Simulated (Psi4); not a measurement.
# SnTe (SMILES [Sn][Te]): DSD-PBEP86/def2-TZVPPD (core potential, density fitting for correlation)

What is the vertical electron affinity of SnTe at DSD-PBEP86/def2-TZVPPD (core potential, density fitting for correlation)? 

Program for the calculation: Psi4 1.11.

1 further run of the same task is left out (set aside as unsound or not needed).

**1. The molecule**

SnTe: 2 atoms, total charge 0, spin state singlet. As SMILES, `[Sn][Te]`. The coordinates come from a PBE0-D4/def2-TZVP relaxation.

Bond lengths: Sn1–Te2 2.518 Å.

**2. The energy at DSD-PBEP86/def2-TZVPPD (core potential, density fitting for correlation)**

Contents of snte_ase.py:

```python
import numpy as np
from ase.calculators.psi4 import Psi4
from ase import Atoms

atoms = Atoms(['Sn', 'Te'], positions=[
    [0.000000, 0.000000, 0.009440],
    [0.000000, 0.000000, 2.527330],
])
calc = Psi4(atoms=atoms, method='dsd-pbep86', basis='def2-TZVPPD', memory='2200MB', num_threads=1, charge=0, multiplicity=1, label='calc')
calc.psi4.set_options({'puream': True, 'e_convergence': 1e-09, 'd_convergence': 1e-08, 'scf_type': 'pk', 'dft_radial_points': 99, 'dft_spherical_points': 590, 'num_frozen_docc': 8})
atoms.calc = calc

print(f'energy: {atoms.get_potential_energy():.6f} eV')
```

Launch:

```
$ python snte_ase.py
```

calc.dat:

```text
[...]
    !!!  WARNING: ECP capability is in beta. Please check occupations closely.  !!!
[...]
  Running in c1 symmetry.
[...]
  Nuclear repulsion =  110.968138891595729
[...]
  Multiplicity = 1
[...]
  Nalpha       = 23
  Nbeta        = 23
[...]
    Number of basis functions: 115
[...]
   @RKS iter   1:  -480.48979998913620   -2.17644e+00   1.06972e-02 DIIS/ADIIS
[...]
   @RKS iter  15:  -481.33514730504606   -1.42677e-11   5.11920e-09 DIIS
[...]
    Orbital Energies [Eh]
    ---------------------
    Doubly Occupied:
       1A     -6.797145     2A     -5.628845     3A     -4.820856
       4A     -4.820185     5A     -4.820185     6A     -3.871594
       7A     -3.871594     8A     -3.863305     9A     -1.797377
      10A     -1.795513    11A     -1.795513    12A     -1.794585
      13A     -1.794584    14A     -1.249196    15A     -1.249196
      16A     -1.241856    17A     -1.241247    18A     -1.241247
      19A     -0.722286    20A     -0.501970    21A     -0.305560
      22A     -0.289798    23A     -0.289798
[...]
  @RKS Final Energy:  -481.33514730504606
   => Energetics <=
    Nuclear Repulsion Energy =            110.9681388915957285
    One-Electron Energy =               -1065.1350152049376447
    Two-Electron Energy =                 484.0806825441714523
    DFT Exchange-Correlation Energy =     -11.2489535358755308
    Empirical Dispersion Energy =           0.0000000000000000
    VV10 Nonlocal Energy =                  0.0000000000000000
    Total Energy =                       -481.3351473050460640
[...]
 Multipole Moments:
 ------------------------------------------------------------------------------------
     Multipole            Electronic (a.u.)      Nuclear  (a.u.)        Total (a.u.)
 ------------------------------------------------------------------------------------
 L = 1.  Multiply by 2.5417464519 to convert [e a0] to [Debye]
 Dipole X            :          0.0000000            0.0000000            0.0000000
 Dipole Y            :          0.0000000            0.0000000            0.0000000
 Dipole Z            :         -1.5514997            0.3755312           -1.1759685
 Magnitude           :                                                    1.1759685
[...]
```

On the terminal:

```text
energy: -13108.198132 eV
```

It took 11 s on 1 thread of AMD EPYC 7R43 (Zen 3), shared host; peak memory 0.71 GiB.

**3. The doublet anion**

Contents of snte.json:

```json
{
  "schema_name": "qcschema_input",
  "schema_version": 1,
  "molecule": {
    "schema_name": "qcschema_molecule",
    "schema_version": 2,
    "symbols": ["Sn", "Te"],
    "geometry": [0.0, 0.0, 0.01783901, 0.0, 0.0, 4.77596153],
    "molecular_charge": -1,
    "molecular_multiplicity": 2,
    "fix_symmetry": "c1",
    "fix_com": true,
    "fix_orientation": true
  },
  "driver": "energy",
  "model": {
    "method": "dsd-pbep86",
    "basis": "def2-TZVPPD"
  },
  "keywords": {
    "reference": "uks",
    "puream": true,
    "e_convergence": 1e-09,
    "d_convergence": 1e-08,
    "scf_type": "pk",
    "dft_radial_points": 99,
    "dft_spherical_points": 590,
    "num_frozen_docc": 8,
    "maxiter": 100
  }
}
```

Launch:

```
$ psi4 --qcschema snte.json -n 1 --memory 2200MB
```

stdout:

```text
[...]
    !!!  WARNING: ECP capability is in beta. Please check occupations closely.  !!!
[...]
  Running in c1 symmetry.
[...]
  Nuclear repulsion =  110.968138752341346
[...]
  Multiplicity = 2
[...]
  Nalpha       = 24
  Nbeta        = 23
[...]
    Number of basis functions: 115
[...]
   @UKS iter   1:  -480.36128474538265   -2.16335e+00   1.16302e-02 ADIIS/DIIS
[...]
   @UKS iter  19:  -481.37079321216322   -1.61435e-11   7.84944e-09 DIIS
[...]
   @S^2 Observed:                7.642360767E-01
[...]
    Orbital Energies [Eh]
    ---------------------
    Alpha Occupied:
       1A     -6.601623     2A     -5.412653     3A     -4.626417
       4A     -4.625435     5A     -4.623287     6A     -3.656811
       7A     -3.652694     8A     -3.649241     9A     -1.603457
      10A     -1.602033    11A     -1.599433    12A     -1.598282
      13A     -1.597829    14A     -1.033513    15A     -1.031176
      16A     -1.029760    17A     -1.026495    18A     -1.023926
      19A     -0.534364    20A     -0.323716    21A     -0.128038
      22A     -0.120014    23A     -0.107144    24A     -0.024850
    Alpha Virtual:
      25A      0.126118    26A      0.149419    27A      0.150089
[...]
  @UKS Final Energy:  -481.37079321216322
   => Energetics <=
    Nuclear Repulsion Energy =            110.9681387523413463
    One-Electron Energy =               -1074.4352444620969891
    Two-Electron Energy =                 493.4090882479318907
    DFT Exchange-Correlation Energy =     -11.3127757503394708
    Empirical Dispersion Energy =           0.0000000000000000
    VV10 Nonlocal Energy =                  0.0000000000000000
    Total Energy =                       -481.3707932121632211
[...]
 Multipole Moments:
 ------------------------------------------------------------------------------------
     Multipole            Electronic (a.u.)      Nuclear  (a.u.)        Total (a.u.)
 ------------------------------------------------------------------------------------
 L = 1.  Multiply by 2.5417464519 to convert [e a0] to [Debye]
 Dipole X            :         -0.0000000            0.0000000           -0.0000000
 Dipole Y            :         -0.0000000            0.0000000           -0.0000000
 Dipole Z            :       -117.8549263          115.0155349           -2.8393914
 Magnitude           :                                                    2.8393914
[...]
```

The result, in JSON:

```text
{
 "driver": "energy",
 "model": {
  "method": "dsd-pbep86",
  "basis": "def2-TZVPPD"
 },
 "success": true,
 "return_result": -481.7522832392673,
 "properties": {
  "calcinfo_nbasis": 115,
  "calcinfo_nmo": 115,
  "calcinfo_nalpha": 24,
  "calcinfo_nbeta": 23,
  "calcinfo_natom": 2,
  "nuclear_repulsion_energy": 110.96813875234135,
  "return_energy": -481.7522832392673,
  "scf_one_electron_energy": -1074.435244462097,
  "scf_two_electron_energy": 493.4090882479319,
  "scf_xc_energy": -11.31277575033947,
  "scf_dipole_moment": [-3.037366910944467e-08, -3.148070340260876e-09, -2.839391409064305],
  "scf_total_energy": -481.3707932121632,
  "scf_iterations": 19
 }
}
```

Run time: 18 s. Hardware: 1 thread of AMD EPYC 7R43 (Zen 3), shared host; peak memory 0.69 GiB.

**4. What came out**

Level: DSD-PBEP86/def2-TZVPPD (core potential, density fitting for correlation), 8 core orbitals frozen.

```
                                                               quantity          value
                                             singlet SnTe: total energy  -481.71740 Eh
                        singlet SnTe: HOMO energy (SCF part's orbitals)       -7.89 eV
                        singlet SnTe: LUMO energy (SCF part's orbitals)       -1.22 eV
                      singlet SnTe: HOMO–LUMO gap (SCF part's orbitals)        6.66 eV
                                            doublet anion: total energy  -481.75228 Eh
doublet anion: HOMO energy (SCF part's orbitals) (highest over α and β)       -0.68 eV
 doublet anion: LUMO energy (SCF part's orbitals) (lowest over α and β)        3.43 eV
                                                    doublet anion: ⟨S²⟩          0.764
                      vertical electron affinity (to the doublet anion)       0.949 eV
```

In words: At fixed nuclei the extra electron is bound by 0.95 eV (91.6 kJ/mol).
